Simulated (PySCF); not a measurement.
# One shape, several levels: C2H5Se (SMILES C[CH][SeH])

Aim: a comparison of 3 runs (UB3LYP/ccECP-cc-pVDZ, UB3LYP/ccECP-aug-cc-pVDZ, UB3LYP/ccECP-cc-pVTZ) of C2H5Se. The job is set up through a Python script.

The results are computed with PySCF 2.14.0.

### 1 The structure to begin with

C2H5Se: 8 atoms, total charge 0, spin state doublet. As SMILES, `C[CH][SeH]`. Geometry: a GFN2-xTB relaxation, a rough one for these elements and not checked as a minimum. This is one conformer, not always the lowest.

Bond lengths: C1–C2 1.485 Å, C2–Se3 1.866 Å, C1–H4 1.091 Å, C1–H5 1.090 Å, C1–H6 1.096 Å, C2–H7 1.080 Å, Se3–H8 1.453 Å. Angles: C1–C2–Se3 119.2°, C1–C2–H7 118.0°, Se3–C2–H7 115.2°, C2–C1–H4 109.6°, C2–C1–H5 110.8°, C2–C1–H6 112.4°, C2–Se3–H8 94.9°, H4–C1–H5 108.8°, H4–C1–H6 107.1°, H5–C1–H6 108.1°.

### 2 A single-point energy at UB3LYP/ccECP-cc-pVDZ (core potential) (run 1)

The input, job.py:

```python
from pyscf import gto, dft

mol = gto.M(
    atom='''
C     -0.458280     0.874660    -0.432710
C     -0.031320    -0.490130    -0.032300
Se     1.537480    -0.698440     0.956940
H     -1.046500     0.819820    -1.349540
H      0.406060     1.514570    -0.608290
H     -1.087900     1.353790     0.325170
H     -0.799580    -1.224450     0.162520
H      1.480050    -2.149810     0.978220
''',
    ecp={'C': 'ccecp', 'Se': 'ccecp', 'H': 'ccecp'},
    spin=1,
    basis='ccecp-cc-pvdz',
    verbose=3,
    max_memory=1860,
    charge=0,
)

calc0 = dft.UKS(mol)
calc0.xc = 'b3lyp'
calc0.conv_tol = 1e-10
calc0.grids.level = 4
calc0.kernel()
if not calc0.converged:
    calc0 = calc0.newton().run(calc0.mo_coeff, calc0.mo_occ)

etot = calc0.e_tot
print('Final energy', etot)
```

Started as:

```sh
$ OMP_NUM_THREADS=1 python job.py
```

Standard output:

```text
converged SCF energy = -23.6613714974395  <S^2> = 0.75479134  2S+1 = 2.0047856
Final energy -23.661371497439454
```

It took 17 s on 1 thread of Arm Neoverse V1, shared host; peak memory 0.33 GiB.

### 3 The energy at UB3LYP/ccECP-aug-cc-pVDZ (core potential) (run 2)

The input, run.py:

```python
# C[CH][SeH]
from pyscf import gto, dft

system = gto.M(
    atom=[
    ('C', (-0.458280, 0.874660, -0.432710)),
    ('C', (-0.031320, -0.490130, -0.032300)),
    ('Se', (1.537480, -0.698440, 0.956940)),
    ('H', (-1.046500, 0.819820, -1.349540)),
    ('H', (0.406060, 1.514570, -0.608290)),
    ('H', (-1.087900, 1.353790, 0.325170)),
    ('H', (-0.799580, -1.224450, 0.162520)),
    ('H', (1.480050, -2.149810, 0.978220)),
],
    spin=1,
    verbose=4,
    ecp='ccecp',
    basis='ccecp-aug-cc-pvdz',
    max_memory=1860,
)

calc0 = dft.UKS(system)
calc0.xc = 'b3lyp'
calc0.grids.level = 4
calc0.conv_tol = 1e-10
calc0.kernel()
if not calc0.converged:
    calc0 = calc0.newton().run(calc0.mo_coeff, calc0.mo_occ)

e_final = calc0.e_tot
print('E = %.10f Eh' % e_final)
```

Started as:

```sh
$ OMP_NUM_THREADS=1 python run.py
```

Standard output:

```text
PySCF version 2.14.0

[... 57 lines left out ...]
WARN: HOMO -0.195126959354956 >= LUMO -0.195126959354955
[... 50 lines left out ...]
converged SCF energy = -23.6740494274426  <S^2> = 0.75570905  2S+1 = 2.0057009
E = -23.6740494274 Eh
```

Wall time 35 s (1 thread of Arm Neoverse V1, shared host); peak memory 0.59 GiB.

### 4 A single-point energy at UB3LYP/ccECP-cc-pVTZ (core potential) (run 3)

The input, start.xyz:

```xyz
8
C2H5Se
C     -0.458280     0.874660    -0.432710
C     -0.031320    -0.490130    -0.032300
Se     1.537480    -0.698440     0.956940
H     -1.046500     0.819820    -1.349540
H      0.406060     1.514570    -0.608290
H     -1.087900     1.353790     0.325170
H     -0.799580    -1.224450     0.162520
H      1.480050    -2.149810     0.978220
```

The input, run.py:

```python
from pyscf import gto, dft

molecule = gto.M(
    atom='start.xyz',
    max_memory=1860,
    charge=0,
    verbose=4,
    spin=1,
    basis='ccecp-cc-pvtz',
    ecp={'C': 'ccecp', 'Se': 'ccecp', 'H': 'ccecp'},
)

calc0 = dft.UKS(molecule, xc='b3lyp')
calc0.grids.level = 4
calc0.conv_tol = 1e-10
calc0.kernel()
if not calc0.converged:
    calc0 = calc0.newton().run(calc0.mo_coeff, calc0.mo_occ)

energy = calc0.e_tot
print(f'total energy: {energy:.8f} hartree')
```

Started as:

```sh
$ OMP_NUM_THREADS=1 python run.py
```

Standard output:

```text
PySCF version 2.14.0

[... 57 lines left out ...]
WARN: HOMO -0.195275315343976 >= LUMO -0.195275315343975
[... 54 lines left out ...]
converged SCF energy = -23.6874185295943  <S^2> = 0.75568634  2S+1 = 2.0056783
total energy: -23.68741853 hartree
```

Wall time 74 s (1 thread of Arm Neoverse V1, shared host); peak memory 1.1 GiB.

### 5 Overview of the runs

```
run                                      level  energy (Eh)  dipole moment (D)  HOMO energy (eV)  LUMO energy (eV)  wall time
  1      UB3LYP/ccECP-cc-pVDZ (core potential)   -23.661371               1.05             -4.95             -1.32       17 s
  2  UB3LYP/ccECP-aug-cc-pVDZ (core potential)   -23.674049               0.84             -5.00             -1.52       35 s
  3      UB3LYP/ccECP-cc-pVTZ (core potential)   -23.687419               0.85             -4.99             -1.40       74 s
```

### 6 Outcome

| quantity | value |
| --- | --- |
| run 3: total energy | -23.68742 Eh |
| run 3: dipole moment | 0.85 D |
| run 3: HOMO energy (highest over α and β) | -4.99 eV |
| run 3: LUMO energy (lowest over α and β) | -1.40 eV |
| run 3: ⟨S²⟩ | 0.756 |

**Reading.** The dipole moment (its size) runs from 0.84 D (UB3LYP/ccECP-aug-cc-pVDZ) to 1.05 D (UB3LYP/ccECP-cc-pVDZ). All runs together took 2.1 min, the longest 74 s.
